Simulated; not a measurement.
A first try at a comparison of dispersion corrections of CH₇B₂NO, SMILES CBNBO, using the program through its Python package.

Notebook, run cell by cell (the value of a cell's last expression is shown):

In [1]:
```python
import dft as az
```

In [2]:
```python
GEOMETRY = """
C    -1.15830   -0.64850    1.37460
B     0.13030    0.13830    0.94520
N     0.99440   -0.42910   -0.16410
B     0.51380   -0.03230   -1.50700
O     0.36040    1.35390   -1.92230
H    -1.70200   -0.03110    2.18370
H    -0.94100   -1.62890    1.71040
H    -1.85320   -0.63880    0.48500
H     0.45390    1.14930    1.55120
H     1.95690    0.04670   -0.05740
H     0.07960   -0.88680   -2.23080
H     1.24240    1.55220   -2.33450
"""
```

In [3]:
```python
system = az.Crystal.molecule()
for line in GEOMETRY.strip().splitlines():
    symbol, *xyz = line.split()
    system = system.atom(symbol, [float(v) for v in xyz])
```

In [4]:
```python
calc = system.calculation().basis("def2-SVP")
for name in ["pbe", "r2scan"]:
    for correction in ("d3bj", "d4"):
        rep = calc.functional(name, dispersion=correction).run().report
        print(f"{name:8s} {correction:5s} total {rep['free_energy_ev']:.5f} eV, of which dispersion {1000 * rep['dispersion']['energy']['ev']:.2f} meV")
```
```text
Traceback (most recent call last):
  File "<cell 4>", line 1, in <module>
    calc = system.calculation().basis("def2-SVP")
  ...
dft.errors.InputError: .basis: cutoff (an energy: a number in eV, or e.g. 30 * az.Ry) is a number, got 'def2-SVP'
```

What is wrong, and how is it mended?

The fault: the basis name must go under gaussian=. The change:

```diff
--- before
+++ after
@@
 # %%
-calc = system.calculation().basis("def2-SVP")
+calc = system.calculation().basis(gaussian="def2-SVP")
 for name in ["pbe", "r2scan"]:
```

Run as a notebook:

(earlier cells as before)

In [4]:
```python
calc = system.calculation().basis(gaussian="def2-SVP")
for name in ["pbe", "r2scan"]:
    for correction in ("d3bj", "d4"):
        rep = calc.functional(name, dispersion=correction).run().report
        print(f"{name:8s} {correction:5s} total {rep['free_energy_ev']:.5f} eV, of which dispersion {1000 * rep['dispersion']['energy']['ev']:.2f} meV")
```
```text
pbe      d3bj  total -6029.73415 eV, of which dispersion -203.78 meV
pbe      d4    total -6029.72344 eV, of which dispersion -193.06 meV
DeckWarning: the engine holds no damping parameters fitted to this dispersion correction and functional, so the run takes those fitted to r2scan beside the three-body term, which d3bj leaves out (hamiltonian.dispersion, under Limitations)
r2scan   d3bj  total -6033.97408 eV, of which dispersion -58.49 meV
r2scan   d4    total -6033.96546 eV, of which dispersion -49.86 meV
```

Total energies depend on the basis set; only differences at equal settings carry meaning. Warnings are shown shortened and without file and line. The geometry is a force-field or estimated start, not a minimum of this method, and the basis set is short of its limit. D4 holds the three-body term, and d3bj doesn't. A dispersion term here runs with damping parameters fitted for another variant or functional. Timing: 16 s on 1 thread of Arm Neoverse V2, with other jobs on the host, peak memory 0.21 GiB.
